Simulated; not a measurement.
# HfTaB2: the cost of one run

Computed with an electronic-structure code (DFT PBE, scalar-relativistic, plane waves, PAW, unless a step's input says otherwise).

## (1) Starting point

The structure is orthorhombic, space group Pmm2 (No. 25). The conventional cell has a = 3.158 Å, b = 3.376 Å, c = 32.640 Å, α = 90.00°, β = 90.00°, γ = 90.00°. Around B (site symmetry mm2) lie 2 B at 1.87 Å and 2 Ta at 2.42 Å. B (site symmetry mm2) has 2 B at 1.87 Å and 4 Ta at 2.43 Å and 1 Hf at 2.64 Å in its first shell of neighbours. Ta (site symmetry mm2) has 7 B at 2.42 to 2.77 Å in its first shell of neighbours. Hf (site symmetry mm2) has 7 B at 2.47 to 2.64 Å in its first shell of neighbours. Around B (site symmetry mm2) lie 2 B at 1.87 Å and 3 Ta at 2.42 to 2.77 Å and 4 Hf at 2.47 Å. Around B (site symmetry mm2) lie 2 B at 1.87 Å and 4 Ta at 2.43 Å and 3 Hf at 2.51 to 2.64 Å. Only part of the 12 independent sites is listed.

Coordinates:

```cif
data_structure
_symmetry_space_group_name_H-M 'P 1'
_symmetry_Int_Tables_number 1
_cell_length_a 3.1581
_cell_length_b 3.3762
_cell_length_c 32.6401
_cell_angle_alpha 90.000
_cell_angle_beta 90.000
_cell_angle_gamma 90.000
_cell_volume 348.03
loop_
_atom_site_label
_atom_site_type_symbol
_atom_site_fract_x
_atom_site_fract_y
_atom_site_fract_z
_atom_site_occupancy
B1 B 0.00000 0.00000 0.30637 1
B2 B 0.50000 0.00000 0.33689 1
Ta1 Ta 0.00000 0.50000 0.35948 1
Hf1 Hf 0.50000 0.00000 0.41784 1
B3 B 0.00000 0.50000 0.44427 1
B4 B 0.50000 0.50000 0.47478 1
Ta2 Ta 0.00000 0.00000 0.49738 1
Hf2 Hf 0.50000 0.50000 0.55573 1
B5 B 0.00000 0.00000 0.58216 1
B6 B 0.50000 0.00000 0.61268 1
Ta3 Ta 0.00000 0.50000 0.63527 1
Hf3 Hf 0.50000 0.00000 0.69363 1
```

Slab cut from the bulk at the bulk's listed lattice constants, lower half held.

## (2) Relaxing the atoms

Contents of input.yaml:

```yaml
crystal:
  lattice:
    - [3.15814049, 0.0, 0.0]
    - [0.0, 3.3762008, 0.0]
    - [0.0, 0.0, 32.6400720381]
  atoms:
    - { symbol: B, position: [0.0, 0.0, 0.3063718728] }
    - { symbol: B, position: [0.5, 0.0, 0.3368889228] }
    - { symbol: Ta, position: [0.0, 0.5, 0.3594804157] }
    - { symbol: Hf, position: [0.5, 0.0, 0.4178360874] }
    - { symbol: B, position: [0.0, 0.5, 0.4442678974] }
    - { symbol: B, position: [0.5, 0.5, 0.4747849474] }
    - { symbol: Ta, position: [0.0, 0.0, 0.4973764309] }
    - { symbol: Hf, position: [0.5, 0.5, 0.5557321026] }
    - { symbol: B, position: [0.0, 0.0, 0.5821639126] }
    - { symbol: B, position: [0.5, 0.0, 0.6126809626] }
    - { symbol: Ta, position: [0.0, 0.5, 0.6352724554] }
    - { symbol: Hf, position: [0.5, 0.0, 0.6936281272] }
basis:
  ecutwfc: 420.0
  fft_grid_basis: typed
kpoints:
  mp_grid: { grid: [8, 8, 1] }
hamiltonian:
  xc: pbe
  pseudopotentials: { kind: paw }
scf:
  occupations: { method: gaussian, width: 0.1 }
output:
  forces: true
  eigenvalues: true
efield:
  axis: 3
  dipole_correction: true
  ramp_width: 0.04
relax:
  adjacent_minimum: "off"
  f_tol: 0.04
  max_steps: 40
  constraints: [{ sites: [0, 1, 2, 3, 4, 5] }]
```

On the command line:

```
dft run input.yaml --threads 1 --pin off --max-ram 2211MiB --backend cpu --events-out ev --progress --plain --runs-dir out
```

Q: Estimate wall time and peak memory on 1 thread of Arm Neoverse V2, shared host.

About 7.1 min, with a peak of 0.84 GiB.
